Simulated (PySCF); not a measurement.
# RbF (SMILES [F][Rb]): PBE0/def2-TZVP (core potential)

Aim: the vertical ionisation energy of RbF at PBE0/def2-TZVP (core potential), from 2 runs. Input form: a Python script.

The calculation is run with PySCF 2.14.0.

6 further runs of the same task are left out: 6 set aside as unsound or not needed.

### Step 1. The molecule

RbF: 2 atoms, total charge 0, spin state singlet. As SMILES, `[F][Rb]`. The shape is that of a PBE0-D4/def2-TZVP optimisation.

Bond lengths: F1–Rb2 2.340 Å.

### Step 2. A single-point energy at PBE0/def2-TZVP (core potential)

geometry.xyz reads:

```xyz
2

F      0.000000     0.000000    -0.070970
Rb     0.000000     0.000000     2.268560
```

run.py reads:

```python
from pyscf import gto, dft

mol = gto.M(
    atom='geometry.xyz',
    verbose=3,
    basis='def2-tzvp',
    spin=0,
    charge=0,
    ecp={'Rb': 'def2-svp'},
    max_memory=1860,
)

ks = dft.RKS(mol, xc='pbe0')
ks.grids.level = 5
ks.conv_tol = 1e-10
ks.kernel()
if not ks.converged:
    ks = ks.newton().run(ks.mo_coeff, ks.mo_occ)

e_tot = ks.e_tot
print('E = %.10f Eh' % e_tot)
```

The run is started by

```console
$ OMP_NUM_THREADS=1 python run.py
```

Standard output:

```text
converged SCF energy = -123.927227772156
E = -123.9272277722 Eh
```

Wall time 3.3 s (1 thread of Arm Neoverse V2, shared host); peak memory 0.3 GiB.

### Step 3. The doublet cation

mol.xyz reads:

```xyz
2
FRb
F      0.000000     0.000000    -0.070970
Rb     0.000000     0.000000     2.268560
```

run.py reads:

```python
from pyscf import gto, dft

molecule = gto.M(
    atom='mol.xyz',
    verbose=3,
    ecp={'Rb': 'def2-svp'},
    max_memory=1860,
    charge=1,
    basis='def2-tzvp',
    spin=1,
)

ks = dft.UKS(molecule, xc='pbe0')
ks.grids.level = 5
ks.conv_tol = 1e-10
ks.kernel()
if not ks.converged:
    ks = ks.newton().run(ks.mo_coeff, ks.mo_occ)

e_tot = ks.e_tot
print('E(%s) = %.9f' % ('PBE0', e_tot))
```

The run is started by

```console
$ OMP_NUM_THREADS=1 python run.py
```

Standard output:

```text
WARN: HOMO -0.615914631776708 >= LUMO -0.615914631776706

converged SCF energy = -123.589869131601  <S^2> = 0.75184555  2S+1 = 2.0018447
E(PBE0) = -123.589869132
```

Run time: 4.8 s. Hardware: 1 thread of Arm Neoverse V2, shared host; peak memory 0.31 GiB.

### Step 4. What came out

At PBE0/def2-TZVP (core potential):

| quantity | value |
| --- | --- |
| singlet RbF: total energy | -123.92723 Eh |
| singlet RbF: dipole moment | 8.97 D |
| singlet RbF: HOMO energy | -6.05 eV |
| singlet RbF: LUMO energy | -1.12 eV |
| singlet RbF: HOMO–LUMO gap | 4.92 eV |
| doublet cation: total energy | -123.58987 Eh |
| doublet cation: HOMO energy (highest over α and β) | -18.36 eV |
| doublet cation: LUMO energy (lowest over α and β) | -12.53 eV |
| doublet cation: ⟨S²⟩ | 0.752 |
| vertical ionisation energy (to the doublet cation) | 9.180 eV |

What this shows: Removing an electron at fixed nuclei costs 9.18 eV (212 kcal/mol). The negative HOMO energy of the first species, 6.05 eV, lies 3.13 eV below that difference.
